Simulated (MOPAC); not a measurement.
# PM6-D3 run of Si2NH5Cl (SMILES [SiH2]N[SiH2]Cl), part 2 of 2

MOPAC 23.2.5.

## 3. The singlet cation: the energy at PM6-D3

input.mop

```
DISP CHARGE=1 1SCF PM6-D3 THREADS=1 AUX(PRECISION=6)
energy of ClH5NSi2

Si     0.492443 +1     1.577944 +1     0.723569 +1
N      0.421746 +1     0.299356 +1    -0.490912 +1
Si    -0.331728 +1    -1.249729 +1    -0.305102 +1
Cl     0.836303 +1    -2.606667 +1     0.680275 +1
H      0.485254 +1     2.931017 +1     0.126309 +1
H     -0.533867 +1     1.472608 +1     1.784790 +1
H      1.009140 +1     0.438892 +1    -1.335958 +1
H     -1.563277 +1    -1.101896 +1     0.464180 +1
H     -0.577917 +1    -1.797935 +1    -1.634968 +1
```

Launch:

```sh
$ mopac input.mop
```

input.out:

```text
MOPAC v23.2.5
PM6-D3 CALCULATION RESULTS

 *  PM6-D3     - CORRECT DISPERSION USING D3 METHOD
 *
 *
 *
 *                 CHARGE ON SYSTEM = +1
 *
 *
 *
 *  1SCF       - DO 1 SCF AND THEN STOP
 *  THREADS=1  - MULTI-THREADING NOT USED
 *  AUX        - OUTPUT AUXILIARY INFORMATION
 *  DISP       - PRINT DISPERSION AND HYDROGEN BOND ENERGIES
DISP CHARGE=1 1SCF PM6-D3 THREADS=1 AUX(PRECISION=6)
 energy of ClH5NSi2

   ATOM   CHEMICAL          X               Y               Z
  NUMBER   SYMBOL      (ANGSTROMS)     (ANGSTROMS)     (ANGSTROMS)

     1      Si          0.49244300  *   1.57794400  *   0.72356900  *
     2       N          0.42174600  *   0.29935600  *  -0.49091200  *
     3      Si         -0.33172800  *  -1.24972900  *  -0.30510200  *
     4      Cl          0.83630300  *  -2.60666700  *   0.68027500  *
     5       H          0.48525400  *   2.93101700  *   0.12630900  *
     6       H         -0.53386700  *   1.47260800  *   1.78479000  *
     7       H          1.00914000  *   0.43889200  *  -1.33595800  *
     8       H         -1.56327700  *  -1.10189600  *   0.46418000  *
     9       H         -0.57791700  *  -1.79793500  *  -1.63496800  *

          CARTESIAN COORDINATES

    NO.       ATOM           X           Y           Z

     1        Si          0.4924      1.5779      0.7236
     2         N          0.4217      0.2994     -0.4909
     3        Si         -0.3317     -1.2497     -0.3051
     4        Cl          0.8363     -2.6067      0.6803
     5         H          0.4853      2.9310      0.1263
     6         H         -0.5339      1.4726      1.7848
     7         H          1.0091      0.4389     -1.3360
     8         H         -1.5633     -1.1019      0.4642
     9         H         -0.5779     -1.7979     -1.6350

           Empirical Formula: H5 N Si2 Cl  =     9 atoms

      MOLECULAR POINT GROUP   :   C1

      RHF CALCULATION, NO. OF DOUBLY OCCUPIED LEVELS = 12

 -------------------------------------------------------------------------------
 DISP CHARGE=1 1SCF PM6-D3 THREADS=1 AUX(PRECISION=6)
 energy of ClH5NSi2

     1SCF WAS SPECIFIED, SO BFGS WAS NOT USED
     SCF FIELD WAS ACHIEVED

                              PM6-D3 CALCULATION

          FINAL HEAT OF FORMATION =        128.07247 KCAL/MOL =     535.85523 KJ/MOL

          TOTAL ENERGY            =     -14808.26539 KCAL/MOL = ELECTRONIC ENERGY + CORE-CORE REPULSION
          ENERGY OF ATOMS         =      14938.77665 KCAL/MOL
                              SUM =        130.51126 KCAL/MOL
          DISPERSION ENERGY       =         -1.96298 KCAL/MOL
          H-BOND ENERGY           =         -0.03244 KCAL/MOL
          MM CORRECTION FOR >N-   =         -0.44336 KCAL/MOL
                              SUM =        128.07247 KCAL/MOL = FINAL HEAT OF FORMATION

          TOTAL ENERGY            =       -642.14716 EV
          ELECTRONIC ENERGY       =      -1836.69920 EV
          CORE-CORE REPULSION     =       1194.55204 EV
          COSMO AREA              =        144.94 SQUARE ANGSTROMS
          COSMO VOLUME            =        141.93 CUBIC ANGSTROMS

          IONIZATION POTENTIAL    =         14.086035 EV
          HOMO LUMO ENERGIES (EV) =        -14.086 -6.560
          NO. OF FILLED LEVELS    =         12
          MOLECULAR WEIGHT        =        110.6702         POINT GROUP:  C1

          MOLECULAR DIMENSIONS (Angstroms)

            Atom       Atom       Distance
            H     5   Cl     4     5.57638
            H     6    H     9     3.73525
            H     8    H     7     2.76986

          SCF CALCULATIONS        =          1

          WALL-CLOCK TIME         =      0.008 SECONDS
          COMPUTATION TIME        =      0.009 SECONDS

   ATOM   CHEMICAL          X               Y               Z
  NUMBER   SYMBOL      (ANGSTROMS)     (ANGSTROMS)     (ANGSTROMS)

     1      Si          0.49244300  *   1.57794400  *   0.72356900  *
     2       N          0.42174600  *   0.29935600  *  -0.49091200  *
     3      Si         -0.33172800  *  -1.24972900  *  -0.30510200  *
     4      Cl          0.83630300  *  -2.60666700  *   0.68027500  *
     5       H          0.48525400  *   2.93101700  *   0.12630900  *
     6       H         -0.53386700  *   1.47260800  *   1.78479000  *
     7       H          1.00914000  *   0.43889200  *  -1.33595800  *
     8       H         -1.56327700  *  -1.10189600  *   0.46418000  *
     9       H         -0.57791700  *  -1.79793500  *  -1.63496800  *

                             CARTESIAN COORDINATES

   1   Si        0.492443000     1.577944000     0.723569000
   2    N        0.421746000     0.299356000    -0.490912000
   3   Si       -0.331728000    -1.249729000    -0.305102000
   4   Cl        0.836303000    -2.606667000     0.680275000
   5    H        0.485254000     2.931017000     0.126309000
   6    H       -0.533867000     1.472608000     1.784790000
   7    H        1.009140000     0.438892000    -1.335958000
   8    H       -1.563277000    -1.101896000     0.464180000
   9    H       -0.577917000    -1.797935000    -1.634968000

           Empirical Formula: H5 N Si2 Cl  =     9 atoms

      MOLECULAR POINT GROUP   :   C1

                  EIGENVALUES
 -34.91545 -29.46771 -22.64666 -22.35380 -19.46368 -17.43238 -16.81337 -16.48246
 -15.68471 -15.38226 -14.83202 -14.08603  -6.56011  -5.14867  -4.50747  -4.39366
  -3.84253  -3.74589  -3.35034  -3.07251  -2.54659  -2.37975  -2.31221  -1.88162
  -1.37826  -0.75962  -0.53244   0.10393   1.00305   1.31338   1.55765  85.60999
  85.70440  85.76070  86.11161  86.11387

              NET ATOMIC CHARGES AND DIPOLE CONTRIBUTIONS

  ATOM NO.   TYPE          CHARGE      No. of ELECS.   s-Pop       p-Pop       d-Pop
    1         Si           1.023095        2.9769     1.15891     1.25942     0.55858
    2          N          -0.677038        5.6770     1.54083     4.13621
    3         Si           0.507491        3.4925     1.12203     1.51037     0.86010
    4         Cl          -0.188659        7.1887     1.99395     5.19245     0.00226
    5          H           0.026902        0.9731     0.97310
    6          H           0.024719        0.9753     0.97528
    7          H           0.296945        0.7031     0.70305
    8          H          -0.014140        1.0141     1.01414
    9          H           0.000683        0.9993     0.99932
 DIPOLE           X         Y         Z       TOTAL
 POINT-CHG.    -0.663    10.689     0.846    10.743
 HYBRID         2.678    -0.231     0.457     2.727
 SUM            2.016    10.458     1.303    10.730

          ATOMIC ORBITAL ELECTRON POPULATIONS

     Atom    s        px        py        pz      x^2-y^2     xz        z^2       yz        xy
    1 Si   1.15891   0.27051   0.50777   0.48114   0.14375   0.11852   0.09348   0.16064   0.04219
    2  N   1.54083   1.45063   1.39778   1.28780
    3 Si   1.12203   0.49877   0.38123   0.63037   0.19434   0.17510   0.17658   0.15511   0.15897
    4 Cl   1.99395   1.74326   1.66190   1.78729   0.00039   0.00039   0.00028   0.00053   0.00068
    5  H   0.97310
    6  H   0.97528
    7  H   0.70305
    8  H   1.01414
    9  H   0.99932

 *                    *
 * JOB ENDED NORMALLY *
 *                    *

 TOTAL JOB TIME:             0.01 SECONDS

 == MOPAC DONE ==
```

Run time: 0.04 s. Hardware: 1 thread of Intel Xeon 6975P-C (Granite Rapids), shared host.

## 4. Outcome

The summary covers parts 1 to 2.

Level: PM6-D3.

| quantity | value |
| --- | --- |
| run 2, PM6-D3: heat of formation | -28.2 kcal/mol |
| run 2, PM6-D3: lowest harmonic wavenumber | 26 cm⁻¹ |
| run 2, PM6-D3: highest harmonic wavenumber | 2719 cm⁻¹ |
| run 2, PM6-D3: zero-point energy | 122.4 kJ/mol |
| singlet cation: total energy | -23.59847 Eh |
| singlet cation: HOMO energy | -14.09 eV |
| singlet cation: LUMO energy | -6.56 eV |
| singlet cation: HOMO–LUMO gap | 7.53 eV |
| singlet cation: dispersion energy | -8.21 kJ/mol |
| singlet cation: heat of formation | 128.1 kcal/mol |
| vertical ionisation energy (to the singlet cation) | 6.776 eV |

In words: The vertical ionisation energy comes to 6.78 eV (156 kcal/mol). Only the singlet of the ionised species was computed; a triplet could lie lower. All 21 modes (run 2, PM6-D3) are real, though the softest (26 cm⁻¹) is within numerical noise.
